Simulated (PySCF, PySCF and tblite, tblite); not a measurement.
# C₈H₁₀N₂: telling isomers apart by computed NMR, part 2 of 4

PySCF and tblite. Atoms count from 0. Earlier steps stand in the parts before.

## Step 6: Couplings, isomer A, conformer 2: B3LYP/6-31G*+pcJ-1

The job: settings as JSON, then the geometry in Å.

```
{"job": {"xc": "B3LYP", "basis": {"default": "6-31G*", "H": "pcJ-1"}, "nuclei": ["H", "F", "P", "Si", "B"], "kind": "j"}, "charge": 0, "multiplicity": 1}
C     -0.667738    -0.425766    -1.585132
C     -0.549048     0.146299    -0.166333
C     -1.445664    -0.643747     0.796059
C     -0.986238     1.613500    -0.174851
C      0.891741     0.025897     0.293548
C      1.585242     1.213119     0.627441
N      2.145078     2.176475     0.897246
C      1.543121    -1.147345     0.400065
C      2.878587    -1.244142     0.828282
N      3.966507    -1.354599     1.174073
H     -0.012884     0.110557    -2.269352
H     -0.404528    -1.480592    -1.612332
H     -1.691012    -0.321519    -1.938090
H     -1.344249    -0.264122     1.811043
H     -1.193374    -1.701572     0.797289
H     -2.485655    -0.542565     0.494906
H     -0.912806     2.047766     0.820260
H     -0.367332     2.200712    -0.850411
H     -2.019817     1.689617    -0.505315
H      1.064923    -2.087296     0.158568
```

Output:

```text
coarse grid: 17016 points
cycle   1  E = -420.2796881466  dE =  1.342e+00  |g| = 7.025e-01  |ddm| = 4.408e+00
cycle   2  E = -419.8129295772  dE =  4.668e-01  |g| = 1.580e+00  |ddm| = 2.299e+00
cycle   3  E = -420.3898202674  dE = -5.769e-01  |g| = 2.642e-01  |ddm| = 1.698e+00
cycle   4  E = -420.4066804833  dE = -1.686e-02  |g| = 5.754e-02  |ddm| = 2.615e-01
cycle   5  E = -420.4074027862  dE = -7.223e-04  |g| = 2.066e-02  |ddm| = 8.379e-02
cycle   6  E = -420.4074948738  dE = -9.209e-05  |g| = 8.859e-03  |ddm| = 2.565e-02
cycle   7  E = -420.4075122321  dE = -1.736e-05  |g| = 2.118e-03  |ddm| = 8.857e-03
cycle   8  E = -420.4075130652  dE = -8.331e-07  |g| = 8.206e-04  |ddm| = 2.322e-03
final grid: 165368 points
cycle   9  E = -420.3317239255  dE = -7.052e-05  |g| = 7.632e-03  |ddm| = 5.256e-02
cycle  10  E = -420.3317146310  dE =  9.294e-06  |g| = 9.765e-03  |ddm| = 1.540e-02
cycle  11  E = -420.3317367226  dE = -2.209e-05  |g| = 3.536e-03  |ddm| = 1.060e-02
cycle  12  E = -420.3317394409  dE = -2.718e-06  |g| = 5.947e-04  |ddm| = 3.437e-03
cycle  13  E = -420.3317395119  dE = -7.094e-08  |g| = 2.286e-04  |ddm| = 7.320e-04
cycle  14  E = -420.3317395195  dE = -7.670e-09  |g| = 1.441e-04  |ddm| = 2.837e-04
cycle  15  E = -420.3317395241  dE = -4.561e-09  |g| = 2.114e-05  |ddm| = 1.361e-04
cycle  16  E = -420.3317395242  dE = -8.833e-11  |g| = 7.067e-06  |ddm| = 2.097e-05
converged SCF energy = -420.3317395242

Indirect spin-spin couplings (Hz)
  i      j    bonds     total        FC       PSO       DSO        SD
 10 H   11 H    2    -13.722   -13.347     1.854    -2.230         -
 10 H   12 H    2    -14.206   -13.791     1.893    -2.309         -
 10 H   13 H    4      3.457     3.949     1.324    -1.816         -
 10 H   14 H    4     -0.373     0.044     1.041    -1.459         -
 10 H   15 H    4     -0.399     0.036     1.067    -1.503         -
 10 H   16 H    4     -0.402     0.016     1.038    -1.455         -
 10 H   17 H    4      0.344    -0.133    -1.080     1.557         -
 10 H   18 H    4     -0.378    -0.247     0.332    -0.463         -
 11 H   12 H    2    -13.715   -13.325     1.877    -2.266         -
 11 H   13 H    4     -0.377     0.040     1.041    -1.458         -
 11 H   14 H    4      0.315    -0.175    -1.076     1.566         -
 11 H   15 H    4     -0.367    -0.253     0.299    -0.413         -
 11 H   16 H    4      3.830     4.334     1.302    -1.806         -
 11 H   17 H    4     -0.349     0.080     1.024    -1.453         -
 11 H   18 H    4     -0.273     0.149     1.022    -1.444         -
 11 H   19 H    5      0.707    -0.118    -1.846     2.671         -
 12 H   13 H    4     -0.395     0.041     1.068    -1.504         -
 12 H   14 H    4     -0.366    -0.253     0.294    -0.407         -
 12 H   15 H    4      0.282    -0.133    -0.970     1.385         -
 12 H   17 H    4     -0.325    -0.238     0.220    -0.306         -
 12 H   18 H    4      0.384    -0.093    -1.096     1.573         -
 12 H   19 H    5     -0.663    -0.499     0.526    -0.690         -
 13 H   14 H    2    -13.722   -13.347     1.854    -2.229         -
 13 H   15 H    2    -14.206   -13.790     1.894    -2.309         -
 13 H   16 H    4      0.344    -0.132    -1.078     1.554         -
 13 H   17 H    4     -0.407     0.011     1.038    -1.456         -
 13 H   18 H    4     -0.379    -0.247     0.334    -0.466         -
 14 H   15 H    2    -13.713   -13.324     1.877    -2.267         -
 14 H   16 H    4     -0.349     0.080     1.024    -1.454         -
 14 H   17 H    4      3.827     4.330     1.302    -1.806         -
 14 H   18 H    4     -0.273     0.149     1.022    -1.443         -
 14 H   19 H    5      0.708    -0.118    -1.848     2.674         -
 15 H   16 H    4     -0.324    -0.238     0.218    -0.304         -
 15 H   18 H    4      0.385    -0.093    -1.098     1.576         -
 15 H   19 H    5     -0.663    -0.499     0.528    -0.692         -
 16 H   17 H    2    -13.938   -13.639     1.779    -2.078         -
 16 H   18 H    2    -14.364   -13.994     1.852    -2.221         -
 16 H   19 H    5     -0.257     0.052     0.762    -1.070         -
 17 H   18 H    2    -14.359   -13.990     1.852    -2.222         -
 17 H   19 H    5     -0.257     0.052     0.762    -1.071         -
```

Wall time 48 s (1 thread of AMD EPYC 7B13, shared host); peak memory 1.1 GiB.

In short: HOMO -7.80 eV, LUMO -2.61 eV; dipole 6.20 D.

## Step 7: Boltzmann average, isomer A: properties at PBE0/pcSseg-1

The job: settings as JSON, then the geometry in Å.

```
{"job": {"study": "conf", "smiles": "CC(C)(C)/C(C#N)=C/C#N", "search": {"seed": 7950, "n_embed": 60, "ff_keep": 14, "window": 2.5, "nmax": 3, "temps": [250, 298.15, 350], "t_ref": 298.15, "order": 0.001}, "level": {"nmr": {"xc": "PBE0", "basis": "pcSseg-1"}, "j": {"xc": "B3LYP", "basis": {"default": "6-31G*", "H": "pcJ-1"}, "nuclei": ["H", "F", "P", "Si", "B"]}}, "kind": "conf"}, "charge": 0, "multiplicity": 1}
C     -1.515551     0.566166     0.689711
C     -0.559052    -0.046254    -0.343561
C     -0.747827     0.651191    -1.698320
C     -0.849388    -1.539214    -0.490083
C      0.856328     0.217757     0.121049
C      1.197736     1.584646     0.277549
N      1.456460     2.694660     0.398568
C      1.788833    -0.712892     0.389898
C      3.086624    -0.380061     0.819420
N      4.151358    -0.139168     1.170761
H     -2.545360     0.418645     0.372971
H     -1.383010     0.095163     1.662205
H     -1.337243     1.634053     0.797371
H     -0.064016     0.241484    -2.439686
H     -0.562793     1.719916    -1.612932
H     -1.766086     0.504585    -2.050697
H     -0.192842    -1.997178    -1.227372
H     -0.736782    -2.057094     0.460438
H     -1.874958    -1.674892    -0.825381
H      1.592421    -1.770834     0.290720
```

Output:

```text
conformer  sym    E(xTB)   E(DFT)   G(298.15 K)  weight  dipole/D
    1     Cs      0.000    0.000    0.000   0.9626    6.584
    2     Cs      1.095    2.532    1.924   0.0374    6.589

mean shielding (ppm) by class
class atoms           250 K   298.15 K      350 K
  0 C  0,2,3        157.016    156.945    156.842
  1 C  1            146.531    146.609    146.722
  2 C  4             31.483     31.461     31.429
  3 C  5             65.689     65.706     65.732
  4 N  6            -74.175     -74.31    -74.508
  5 C  7             71.548     71.436     71.272
  6 C  8             66.608      66.61     66.612
  7 N  9            -69.663    -69.767    -69.919
  8 H  10,11,12      30.446     30.446     30.446
  9 H  19            25.966     25.961     25.954
```

The search (ETKDG and KDG, MMFF94s, GFN2-xTB) embedded 60 structures, kept 2 distinct ones after the force field and 2 after xTB; 2 were carried on (window 2.5 kcal/mol at the search's own energies). Energies: PBE0/pcSseg-1 with D3(BJ).

Conformer by conformer (298 K):

```
no.  group  mirror pair  ΔE xTB  ΔE DFT    ΔG  weight (%)  μ (D)  C0–C1–C4–C7 (°)     A, B, C (GHz)
  1     Cs           no    0.00    0.00  0.00        96.3   6.58              121  2.08, 0.97, 0.77
  2     Cs           no    1.09    2.53  1.92         3.7   6.59              -60  2.06, 0.96, 0.77
```

Energies in kcal/mol. ΔG holds xTB vibrations and rotation, symmetry numbers and mirror pairs.

Weights (%) by temperature:

```
no.  250 K  298 K  350 K
  1   98.3   96.3   93.3
  2    1.7    3.7    6.7
```

How the weights hang on the way they are made:

```
                                  scheme    1   2  mean μ (D)
                         DFT free energy   96   4        6.58
            DFT energy, symmetry counted   99   1        6.58
                        DFT energy alone   99   1        6.58
            xTB energy, symmetry counted   86  14        6.58
                         xTB free energy   69  31        6.59
                   lowest conformer only  100   0        6.58
                           equal weights   50  50        6.59
conformers found from three starts alone  100   0        6.58
```

Shifts against references run at the same level ($^{1}$H TMS 31.72, $^{13}$C TMS 186.9, $^{15}$N NH3 267.7 ppm of shielding), by class of atoms, at 298 K:

```
                   atoms                      environment  no. 1  no. 2  average
                      C4  fully substituted alkene carbon  155.4  156.5    155.5
                      C5                   nitrile carbon  121.3  120.4    121.2
                      C8                   nitrile carbon  120.3  120.2    120.3
                      C7                        alkene CH  115.3  120.8    115.5
                      C1    allylic quaternary sp3 carbon   40.5   36.6     40.3
              C0, C2, C3                    methyl carbon   29.8   33.4     30.0
                     H19         hydrogen on an alkene CH   5.75   6.00     5.76
H10, H11, H12 and 6 more      hydrogen on a methyl carbon   1.27   1.28     1.27
                      N6                 nitrile nitrogen  341.8  348.5    342.0
                      N9                 nitrile nitrogen  337.3  342.5    337.5
```

Couplings (Hz, B3LYP/6-31G*+pcJ-1; one pair named for each class), from conformers that hold 100 % of the weight:

```
   pair  bonds  no. 1  no. 2  average
H10–H11      2  -14.1  -14.0    -14.1
```

Effective distances for nuclear Overhauser effects, ⟨r⁻⁶⟩^(−1/6) over all pairs of two classes (Å): H10···H19 2.96.

## Step 8: GFN2-xTB relaxation, isomer B, conformer 1

The job: settings as JSON, then the geometry in Å.

```
{"job": {"xc": "GFN2-xTB", "basis": "xTB", "kind": "relax"}, "charge": 0, "multiplicity": 1}
C     -1.707500     0.816700    -0.255100
C     -0.439600    -0.036900    -0.098500
C     -0.714100    -1.041300     1.057400
C     -0.251000    -0.800600    -1.424000
C      0.810500     0.819700     0.237600
C      0.649600     2.244600     0.329900
N      0.551700     3.399800     0.416000
C      2.078700     0.381500     0.434700
C      2.505100    -0.978500     0.387800
N      2.859100    -2.076800     0.358300
H     -1.953400     1.373800     0.659600
H     -2.590900     0.189100    -0.477700
H     -1.622500     1.538500    -1.067200
H     -1.657100    -1.578400     0.875200
H      0.054300    -1.787200     1.160100
H     -0.819200    -0.518300     2.027900
H     -1.167500    -1.335300    -1.691200
H      0.538500    -1.567400    -1.359100
H     -0.002600    -0.121100    -2.229600
H      2.872700     1.088800     0.655000
```

Output:

```text
step      E/eV     max force
  0    -761.19059    2.020
  1    -761.17256    4.978
  2    -761.25606    0.543
  3    -761.27389    0.552
  4    -761.29490    1.398
  5    -761.30806    1.309
  6    -761.31870    0.331
  7    -761.32281    0.242
  8    -761.32836    0.405
  9    -761.33169    0.255
 10    -761.33399    0.112
 11    -761.33590    0.149
 12    -761.33803    0.232
 13    -761.34015    0.203
 14    -761.34197    0.088
 15    -761.34337    0.107
 16    -761.34456    0.126
 17    -761.34557    0.099
 18    -761.34626    0.066
 19    -761.34668    0.040
 20    -761.34695    0.051
 21    -761.34715    0.043
 22    -761.34729    0.029
 23    -761.34729    0.029
 24    -761.34736    0.028
 25    -761.34750    0.133
 26    -761.34756    0.118
 27    -761.34770    0.046
 28    -761.34783    0.045
 29    -761.34802    0.157
 30    -761.34819    0.160
 31    -761.34839    0.071
 32    -761.34857    0.043
 33    -761.34864    0.055
 34    -761.34875    0.045
 35    -761.34883    0.020
 36    -761.34890    0.022
 37    -761.34896    0.028
 38    -761.34900    0.022
 39    -761.34905    0.019
 40    -761.34910    0.026
 41    -761.34915    0.036
 42    -761.34921    0.033
 43    -761.34928    0.019
 44    -761.34935    0.016
 45    -761.34939    0.018
 46    -761.34942    0.017
 47    -761.34946    0.013
 48    -761.34948    0.011
 49    -761.34950    0.009
 50    -761.34951    0.007
 51    -761.34951    0.007
 52    -761.34952    0.012
 53    -761.34954    0.019
 54    -761.34955    0.018
 55    -761.34957    0.008
 56    -761.34958    0.006
 57    -761.34959    0.013
 58    -761.34960    0.017
 59    -761.34961    0.012
 60    -761.34961    0.005
 61    -761.34961    0.006
 62    -761.34962    0.008
 63    -761.34962    0.008
 64    -761.34962    0.004
```

The energy fell by 0.159 eV, and the atoms moved 0.07 Å (root mean square).

GFN2-xTB relaxation, isomer B, conformer 2:

The job: settings as JSON, then the geometry in Å.

```
{"job": {"xc": "GFN2-xTB", "basis": "xTB", "kind": "relax"}, "charge": 0, "multiplicity": 1}
C     -1.148500     0.749100    -1.178300
C     -0.425500     0.152600     0.031700
C     -0.830300     0.923700     1.313700
C     -0.953900    -1.282400     0.202300
C      1.107900     0.290400    -0.156600
C      1.602700     1.634000    -0.325000
N      2.026600     2.711300    -0.455200
C      2.071200    -0.656100    -0.214600
C      1.901800    -2.066300    -0.097500
N      1.785600    -3.214600     0.000600
H     -0.949100     1.818400    -1.302100
H     -2.247900     0.650300    -1.070300
H     -0.871600     0.245500    -2.094600
H     -0.619100     1.997700     1.225300
H     -1.919600     0.843100     1.496700
H     -0.320000     0.548500     2.208600
H     -2.040500    -1.288100     0.353100
H     -0.528300    -1.783800     1.093700
H     -0.753300    -1.899800    -0.668400
H      3.106800    -0.362600    -0.366000
```

Output:

```text
step      E/eV     max force
  0    -761.14547    2.344
  1    -761.09313    5.957
  2    -761.22677    0.608
  3    -761.24446    0.648
  4    -761.27081    1.277
  5    -761.28969    1.139
  6    -761.29973    0.348
  7    -761.30413    0.254
  8    -761.30942    0.367
  9    -761.31330    0.257
 10    -761.31638    0.145
 11    -761.31863    0.134
 12    -761.32085    0.179
 13    -761.32317    0.171
 14    -761.32537    0.105
 15    -761.32705    0.088
 16    -761.32833    0.097
 17    -761.32937    0.085
 18    -761.33008    0.054
 19    -761.33048    0.034
 20    -761.33048    0.034
 21    -761.33061    0.029
 22    -761.33070    0.182
 23    -761.33087    0.080
 24    -761.33095    0.030
 25    -761.33101    0.026
 26    -761.33117    0.160
 27    -761.33128    0.151
 28    -761.33142    0.054
 29    -761.33155    0.052
 30    -761.33166    0.085
 31    -761.33179    0.075
 32    -761.33185    0.030
 33    -761.33189    0.015
 34    -761.33193    0.039
 35    -761.33198    0.051
 36    -761.33203    0.036
 37    -761.33206    0.014
 38    -761.33209    0.020
 39    -761.33211    0.036
 40    -761.33215    0.040
 41    -761.33219    0.027
 42    -761.33222    0.014
 43    -761.33224    0.023
 44    -761.33227    0.032
 45    -761.33230    0.030
 46    -761.33233    0.015
 47    -761.33236    0.008
 48    -761.33237    0.011
 49    -761.33238    0.012
 50    -761.33239    0.008
 51    -761.33240    0.008
 52    -761.33241    0.008
 53    -761.33242    0.009
 54    -761.33243    0.006
 55    -761.33244    0.006
 56    -761.33244    0.007
 57    -761.33245    0.007
 58    -761.33246    0.008
 59    -761.33246    0.006
 60    -761.33247    0.004
 61    -761.33247    0.002
```

Gain 0.187 eV; displacement 0.08 Å root mean square.

## Step 9: Shieldings, isomer B, conformer 1: PBE0/pcSseg-1

The job: settings as JSON, then the geometry in Å.

```
{"job": {"xc": "PBE0", "basis": "pcSseg-1", "kind": "nmr", "pop": false}, "charge": 0, "multiplicity": 1}
C     -1.694275     0.853109    -0.244813
C     -0.459753    -0.041150    -0.092023
C     -0.692457    -1.031289     1.056717
C     -0.221219    -0.801272    -1.403296
C      0.761614     0.800524     0.220133
C      0.591734     2.201967     0.316727
N      0.482467     3.340453     0.400392
C      2.012767     0.340041     0.417809
C      2.408044    -1.006232     0.369236
N      2.786302    -2.089912     0.341474
H     -1.892619     1.406844     0.671000
H     -2.565385     0.241381    -0.468222
H     -1.562692     1.567484    -1.055387
H     -1.585233    -1.618983     0.857110
H      0.148185    -1.712080     1.164500
H     -0.833997    -0.500670     1.996847
H     -1.104361    -1.384076    -1.653522
H      0.623105    -1.480353    -1.315322
H     -0.026205    -0.106591    -2.218658
H      2.818831     1.031483     0.636261
```

Output:

```text
coarse grid: 17016 points
cycle   1  E = -419.6081293508  dE =  1.388e+00  |g| = 6.323e-01  |ddm| = 4.197e+00
cycle   2  E = -419.2892160927  dE =  3.189e-01  |g| = 1.356e+00  |ddm| = 1.803e+00
cycle   3  E = -419.6998936663  dE = -4.107e-01  |g| = 1.944e-01  |ddm| = 1.281e+00
cycle   4  E = -419.7085057517  dE = -8.612e-03  |g| = 5.061e-02  |ddm| = 1.873e-01
cycle   5  E = -419.7090779819  dE = -5.722e-04  |g| = 1.338e-02  |ddm| = 6.573e-02
cycle   6  E = -419.7091181893  dE = -4.021e-05  |g| = 4.343e-03  |ddm| = 1.675e-02
cycle   7  E = -419.7091223722  dE = -4.183e-06  |g| = 1.601e-03  |ddm| = 5.076e-03
final grid: 165368 points
cycle   8  E = -419.7685993057  dE = -6.856e-05  |g| = 8.827e-03  |ddm| = 5.273e-02
cycle   9  E = -419.7685915154  dE =  7.790e-06  |g| = 1.073e-02  |ddm| = 1.729e-02
cycle  10  E = -419.7686168031  dE = -2.529e-05  |g| = 2.918e-03  |ddm| = 9.878e-03
cycle  11  E = -419.7686186144  dE = -1.811e-06  |g| = 6.970e-04  |ddm| = 2.686e-03
cycle  12  E = -419.7686187162  dE = -1.019e-07  |g| = 2.108e-04  |ddm| = 8.476e-04
cycle  13  E = -419.7686187233  dE = -7.073e-09  |g| = 1.175e-04  |ddm| = 2.524e-04
cycle  14  E = -419.7686187263  dE = -3.007e-09  |g| = 3.393e-05  |ddm| = 1.044e-04
cycle  15  E = -419.7686187265  dE = -2.301e-10  |g| = 1.170e-05  |ddm| = 3.425e-05
converged SCF energy = -419.7686187265

GIAO shielding tensors (ppm)
atom      isotropic    diamagn.    paramagn.     s11        s22        s33       span
  0 C      154.444     248.391     -93.947    134.805    147.447    181.079     46.274
  1 C      149.659     241.908     -92.249    133.230    155.579    160.169     26.939
  2 C      156.998     248.668     -91.670    136.492    148.855    185.646     49.154
  3 C      156.983     248.667     -91.684    136.458    148.845    185.645     49.187
  4 C       28.864     259.664    -230.800   -111.483     55.532    142.541    254.025
  5 C       64.005     259.462    -195.458    -57.225    -44.765    294.004    351.229
  6 N      -72.891     340.903    -413.794   -215.980   -198.292    195.600    411.580
  7 C       67.264     249.671    -182.407    -47.229     89.317    159.703    206.932
  8 C       65.810     261.065    -195.255    -50.089    -47.415    294.934    345.022
  9 N      -86.985     339.133    -426.117   -216.022   -211.206    166.274    382.296
 10 H       30.050      31.633      -1.582     26.695     27.781     35.675      8.980
 11 H       30.721      31.173      -0.452     26.801     28.837     36.524      9.723
 12 H       30.049      31.635      -1.585     26.693     27.783     35.673      8.980
 13 H       30.684      31.944      -1.260     26.903     28.393     36.758      9.855
 14 H       29.267      33.137      -3.870     23.989     29.061     34.751     10.762
 15 H       30.574      31.578      -1.004     27.002     28.140     36.581      9.579
 16 H       30.685      31.944      -1.259     26.903     28.392     36.760      9.857
 17 H       29.275      33.132      -3.857     24.004     29.066     34.753     10.749
 18 H       30.573      31.577      -1.004     27.001     28.141     36.577      9.576
 19 H       25.536      27.095      -1.559     21.979     25.145     29.484      7.506
```

Wall time 37 s (1 thread of AMD EPYC 7B13, shared host); peak memory 1.1 GiB.

In short: HOMO -8.38 eV, LUMO -2.85 eV; dipole 1.88 D.

(Part 2 of 4 ends here.)
